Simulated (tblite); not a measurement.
# SnBrCl2F (SMILES [F][Sn]([Cl])([Cl])[Br]) at GFN1-xTB

What is the electronic atomisation energy of SnBrCl2F at GFN1-xTB? The job is set up through a Python script.

Program for the calculation: tblite 0.8.0.

17 further runs of the same task are left out: 17 set aside as unsound or not needed.

### Step 1. The molecule

The species is SnBrCl2F (5 atoms), meant as a singlet with charge 0. As SMILES, `[F][Sn]([Cl])([Cl])[Br]`. The shape is that of a PBE0-D4/def2-TZVP optimisation.

Bond lengths: F1–Sn2 1.894 Å, Sn2–Cl3 2.283 Å, Sn2–Cl4 2.283 Å, Sn2–Br5 2.426 Å. Angles: F1–Sn2–Cl3 106.8°, F1–Sn2–Cl4 106.8°, F1–Sn2–Br5 107.9°, Cl3–Sn2–Cl4 110.7°, Cl3–Sn2–Br5 112.2°, Cl4–Sn2–Br5 112.2°.

### Step 2. Energy and forces at GFN1-xTB

The input, start.xyz:

```xyz
5
start geometry
F     -0.499600    -0.161000     1.845100
Sn    -0.000200    -0.031700     0.022900
Cl     1.885300    -1.292500    -0.234600
Cl    -1.724900    -0.897900    -1.196100
Br     0.389300     2.309500    -0.478700
```

The input, script.py:

```python
import json
import numpy as np
from tblite.interface import Calculator
from tblite.interface import symbols_to_numbers

symbols = list(map(str, np.loadtxt("start.xyz", skiprows=2, usecols=0, dtype=str, ndmin=1)))
numbers = np.array(symbols_to_numbers(symbols))
positions = np.loadtxt("start.xyz", skiprows=2, usecols=(1, 2, 3), ndmin=2) / 0.529177210903

calc = Calculator("GFN1-xTB", numbers, positions, charge=0, uhf=0)
calc.set("verbosity", 0)
calc.set("accuracy", 0.1)
calc.add("spin-polarization", 1.0)
sp = calc.singlepoint()

print(f"total energy: {sp.get('energy'):.8f} Eh")
eps = np.atleast_2d(sp.get("orbital-energies")) * 27.211386
occ = np.atleast_2d(sp.get("orbital-occupations"))
filled = occ.sum(axis=0) if eps.shape[0] == 1 else occ[0]
homo = np.nonzero(filled > 0.5)[0].max()
print(f"HOMO {eps[0, homo]:.4f} eV")
if homo + 1 < eps.shape[1]:
    print(f"LUMO {eps[0, homo + 1]:.4f} eV, gap {eps[0, homo + 1] - eps[0, homo]:.4f} eV")
mu = sp.get("dipole") * 2.541746
print(f"|mu|: {np.linalg.norm(mu):.4f} D, components " + " ".join(f"{c:.4f}" for c in mu))
q = sp.get("charges")
g = sp.get("gradient")
print("atom     charge      dE/dx        dE/dy        dE/dz   (Eh/bohr)")
for i, s in enumerate(symbols):
    print(f"{s:<2}{i + 1:<3} {q[i]:9.4f} {g[i, 0]:12.7f} {g[i, 1]:12.7f} {g[i, 2]:12.7f}")
print(f"gradient norm {np.linalg.norm(g):.6f} Eh/bohr")
out = {k: np.asarray(sp.get(k)).tolist() for k in ("energy", "gradient", "charges", "dipole", "orbital-energies", "orbital-occupations")}
out.update(symbols=symbols, positions=(positions * 0.529177210903).tolist())
json.dump(out, open("results.json", "w"))
```

Launch:

```console
$ python script.py
```

Output:

```text
total energy: -20.12456412 Eh
HOMO -13.0898 eV
LUMO -9.9286 eV, gap 3.1612 eV
|mu|: 2.2558 D, components 0.6062 0.3082 -2.1509
atom     charge      dE/dx        dE/dy        dE/dz   (Eh/bohr)
F 1     -0.3019    0.0006724   -0.0003365   -0.0026608
Sn2      0.4098    0.0019051    0.0192059    0.0006933
Cl3     -0.0456   -0.0018778    0.0012459   -0.0010699
Cl4     -0.0455    0.0023761    0.0007856    0.0000660
Br5     -0.0168   -0.0030758   -0.0209008    0.0029713
gradient norm 0.029125 Eh/bohr
```

Run time: 0.39 s. Hardware: 1 thread of Intel Xeon at 2.50GHz (Skylake/Cascade Lake), shared host.

### Step 3. The Br atom: a single-point energy at GFN1-xTB

The input, script.py:

```python
import json
import numpy as np
from tblite.interface import Calculator

symbols = ["Br"]
numbers = np.array([35])
positions = np.array([  # bohr
    [0.000000, 0.000000, 0.000000],
])

calc = Calculator("GFN1-xTB", numbers, positions, charge=0, uhf=1)
calc.set("verbosity", 0)
calc.set("accuracy", 0.1)
calc.add("spin-polarization", 1.0)
wfn = calc.singlepoint()

print(f"total energy: {wfn.get('energy'):.8f} Eh")
eps = np.atleast_2d(wfn.get("orbital-energies")) * 27.211386
occ = np.atleast_2d(wfn.get("orbital-occupations"))
filled = occ.sum(axis=0) if eps.shape[0] == 1 else occ[0]
homo = np.nonzero(filled > 0.5)[0].max()
print("  MO   occupation   energy/eV")
for i in range(max(0, homo - 4), min(eps.shape[1], homo + 5)):
    print(f"{i + 1:4d} {filled[i]:10.4f} {eps[0, i]:12.4f}")
mu = wfn.get("dipole") * 2.541746
print(f"Dipole moment: {np.linalg.norm(mu):.4f} D, components " + " ".join(f"{c:.4f}" for c in mu))
q = wfn.get("charges")
print("Charges:", " ".join(f"{s}{i + 1}={c:+.4f}" for i, (s, c) in enumerate(zip(symbols, q))))
out = {k: np.asarray(wfn.get(k)).tolist() for k in ("energy", "gradient", "charges", "dipole", "orbital-energies", "orbital-occupations")}
out.update(symbols=symbols, positions=(positions * 0.529177210903).tolist())
json.dump(out, open("results.json", "w"))
```

Run the same way, it converges to -3.82488 Eh (log not shown).

### Step 4. The Cl atom: a single-point energy at GFN1-xTB

The input, run.py:

```python
"""GFN1-xTB single point"""
import json
import numpy as np
from tblite.interface import Calculator

symbols = ["Cl"]
numbers = np.array([17])
positions = np.array([  # bohr
    [0.000000, 0.000000, 0.000000],
])

calc = Calculator("GFN1-xTB", numbers, positions, charge=0, uhf=1)
calc.set("accuracy", 0.1)
calc.add("spin-polarization", 1.0)
result = calc.singlepoint()

print(f"Energy: {result.get('energy'):.8f} Eh")
eps = np.atleast_2d(result.get("orbital-energies")) * 27.211386
occ = np.atleast_2d(result.get("orbital-occupations"))
filled = occ.sum(axis=0) if eps.shape[0] == 1 else occ[0]
homo = np.nonzero(filled > 0.5)[0].max()
print(f"HOMO {eps[0, homo]:.4f} eV")
if homo + 1 < eps.shape[1]:
    print(f"LUMO {eps[0, homo + 1]:.4f} eV, gap {eps[0, homo + 1] - eps[0, homo]:.4f} eV")
mu = result.get("dipole") * 2.541746
print(f"dipole: {np.linalg.norm(mu):.4f} D, components " + " ".join(f"{c:.4f}" for c in mu))
q = result.get("charges")
print("Charges:", " ".join(f"{s}{i + 1}={c:+.4f}" for i, (s, c) in enumerate(zip(symbols, q))))
out = {k: np.asarray(result.get(k)).tolist() for k in ("energy", "gradient", "charges", "dipole", "orbital-energies", "orbital-occupations")}
out.update(symbols=symbols, positions=(positions * 0.529177210903).tolist())
json.dump(out, open("results.json", "w"))
```

Run the same way, it converges to -4.17438 Eh (log not shown).

### Step 5. The F atom: a single-point energy at GFN1-xTB

The input, job.py:

```python
import json
import numpy as np
from tblite.interface import Calculator
from tblite.interface import symbols_to_numbers

geometry = """
F      0.000000     0.000000     0.000000
"""
lines = [l.split() for l in geometry.strip().splitlines()]
symbols = [l[0] for l in lines]
numbers = np.array(symbols_to_numbers(symbols))
positions = np.array([l[1:4] for l in lines], float) / 0.529177210903

xtb = Calculator("GFN1-xTB", numbers, positions, charge=0, uhf=1)
xtb.set("accuracy", 0.1)
xtb.add("spin-polarization", 1.0)
result = xtb.singlepoint()

print(f"E(total): {result.get('energy') * 2625.4996:.8f} kJ/mol")
eps = np.atleast_2d(result.get("orbital-energies")) * 27.211386
occ = np.atleast_2d(result.get("orbital-occupations"))
filled = occ.sum(axis=0) if eps.shape[0] == 1 else occ[0]
homo = np.nonzero(filled > 0.5)[0].max()
print("  MO   occupation   energy/eV")
for i in range(max(0, homo - 4), min(eps.shape[1], homo + 5)):
    print(f"{i + 1:4d} {filled[i]:10.4f} {eps[0, i]:12.4f}")
mu = result.get("dipole") * 2.541746
print(f"|mu|: {np.linalg.norm(mu):.4f} D, components " + " ".join(f"{c:.4f}" for c in mu))
q = result.get("charges")
print("Charges:", " ".join(f"{s}{i + 1}={c:+.4f}" for i, (s, c) in enumerate(zip(symbols, q))))
out = {k: np.asarray(result.get(k)).tolist() for k in ("energy", "gradient", "charges", "dipole", "orbital-energies", "orbital-occupations")}
out.update(symbols=symbols, positions=(positions * 0.529177210903).tolist())
json.dump(out, open("results.json", "w"))
```

Run the same way, it converges to -5.01191 Eh (log not shown).

### Step 6. The Sn atom: a single-point energy at GFN1-xTB

The input, job.py:

```python
import json
import numpy as np
from tblite.interface import Calculator

symbols = ["Sn"]
numbers = np.array([50])
positions = np.array([  # bohr
    [0.000000, 0.000000, 0.000000],
])

calc = Calculator("GFN1-xTB", numbers, positions, charge=0, uhf=2)
calc.set("verbosity", 0)
calc.set("accuracy", 0.1)
calc.add("spin-polarization", 1.0)
wfn = calc.singlepoint()

print(f"E(total): {wfn.get('energy') * 2625.4996:.8f} kJ/mol")
eps = np.atleast_2d(wfn.get("orbital-energies")) * 27.211386
occ = np.atleast_2d(wfn.get("orbital-occupations"))
filled = occ.sum(axis=0) if eps.shape[0] == 1 else occ[0]
homo = np.nonzero(filled > 0.5)[0].max()
print(f"HOMO {eps[0, homo]:.4f} eV")
if homo + 1 < eps.shape[1]:
    print(f"LUMO {eps[0, homo + 1]:.4f} eV, gap {eps[0, homo + 1] - eps[0, homo]:.4f} eV")
mu = wfn.get("dipole") * 2.541746
print(f"|mu|: {np.linalg.norm(mu):.4f} D, components " + " ".join(f"{c:.4f}" for c in mu))
q = wfn.get("charges")
print("Charges:", " ".join(f"{s}{i + 1}={c:+.4f}" for i, (s, c) in enumerate(zip(symbols, q))))
out = {k: np.asarray(wfn.get(k)).tolist() for k in ("energy", "gradient", "charges", "dipole", "orbital-energies", "orbital-occupations")}
out.update(symbols=symbols, positions=(positions * 0.529177210903).tolist())
json.dump(out, open("results.json", "w"))
```

Launch:

```console
$ python job.py
```

Output:

```text
E(total): -6203.48401538 kJ/mol
HOMO -8.2755 eV
LUMO -2.4024 eV, gap 5.8731 eV
|mu|: 0.0000 D, components 0.0000 0.0000 0.0000
Charges: Sn1=+0.0000
```

It took 0.29 s on 1 thread of Intel Xeon at 2.50GHz (Skylake/Cascade Lake), shared host.

### Step 7. What came out

Level: GFN1-xTB.

| quantity | value |
| --- | --- |
| molecule: total energy | -20.12456 Eh |
| molecule: dipole moment | 2.26 D |
| molecule: HOMO energy | -13.09 eV |
| molecule: LUMO energy | -9.93 eV |
| molecule: HOMO–LUMO gap | 3.16 eV |
| molecule: largest force on an atom | 1.097 eV/Å |
| Br atom: total energy | -3.82488 Eh |
| Br atom: dipole moment | 0.00 D |
| Br atom: HOMO energy (as the program lists it) | -13.19 eV |
| Br atom: LUMO energy (as the program lists it) | -3.67 eV |
| Br atom: largest force on an atom | 0.000 eV/Å |
| Cl atom: total energy | -4.17438 Eh |
| Cl atom: dipole moment | 0.00 D |
| Cl atom: HOMO energy (as the program lists it) | -13.32 eV |
| Cl atom: LUMO energy (as the program lists it) | -1.53 eV |
| Cl atom: largest force on an atom | 0.000 eV/Å |
| F atom: total energy | -5.01191 Eh |
| F atom: dipole moment | 0.00 D |
| F atom: HOMO energy (as the program lists it) | -18.09 eV |
| F atom: largest force on an atom | 0.000 eV/Å |
| Sn atom: total energy | -2.36278 Eh |
| Sn atom: dipole moment | 0.00 D |
| Sn atom: HOMO energy (as the program lists it) | -8.28 eV |
| Sn atom: LUMO energy (as the program lists it) | -2.40 eV |
| Sn atom: largest force on an atom | 0.000 eV/Å |
| electronic atomisation energy | 15.680 eV |

In words: Taking the molecule apart into free atoms costs 15.68 eV (1513 kJ/mol), before zero-point energy and without spin-orbit coupling. The largest force (molecule) is 1.10 eV/Å: the shape isn't a stationary point for this species at this level. Tight-binding and semi-empirical models aren't fitted to free atoms, so this value can be far from the true one.
